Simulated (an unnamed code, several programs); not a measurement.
CuTlO2, ordered on the wurtzite lattice (P3m1) with 4 atoms a cell, relaxed with r2SCAN in the unnamed code (plane waves, PAW): it is trigonal, P3m1 (No. 156); conventional cell a = 3.449 Å, c = 5.647 Å, 14.55 Å³ an atom. Cu is surrounded by 4 O at 2.02–2.04 Å; Tl is surrounded by 4 O at 2.23–2.26 Å; O is surrounded by 1 Cu at 2.04 Å and 3 Tl at 2.23 Å; O is surrounded by 3 Cu at 2.02 Å and 1 Tl at 2.26 Å. The cell was then scaled with its shape and fractional coordinates held, which makes it stiffer than a relaxed compression. (Calculated; spin-unpolarised; the phase may be known or hypothetical.)

| V (Å³/atom) | E (meV/atom) |
| --- | --- |
| 13.674 | 20.81 |
| 14.111 | 4.87 |
| 14.547 | 0.00 |
| 15.420 | 16.67 |

(1) Pass a cubic E = c₀ + c₁u + c₂u² + c₃u³, with u = V − 14.438 Å³, through these points.

(2) Where is the minimum, and what bulk modulus follows?

(3) Predict the energy and the pressure at the withheld volume, 14.984 Å³.

Results:

(1) c₀ = 0.28, c₁ = -5.290, c₂ = 25.688, c₃ = -3.3603 (meV and Å³).

(2) dE/du = 0 at u = +0.105, so V₀ = 14.54 Å³. B = V₀ d²E/dV² = 14.54 × (2c₂ + 6c₃u) = 14.54 × 49.256 = 716 meV/Å³, and 1 meV/Å³ is 0.16022 GPa: 115 GPa. A third-order Birch-Murnaghan fit to all five points gives 14.55 Å³ and 114 GPa.

(3) With u = +0.546: E ≈ 4.50 meV and P = −dE/dV ≈ -3.17 GPa. The run gives 4.42 meV and, from its stress, -3.14 GPa.

Time and hardware: 5 of the runs behind this (r2SCAN single point; inputs of 4 atoms) took 9.2 to 9.6 s of wall time each (median 9.4 s), on 2 threads of Arm Neoverse V1. Launch command: `dft run input.yaml --threads 2 --pin off --max-ram 2764MiB --backend cpu --events-out ev --progress --plain --runs-dir out`. The hosts were shared, so the times are rough. The unnamed code was a development build.
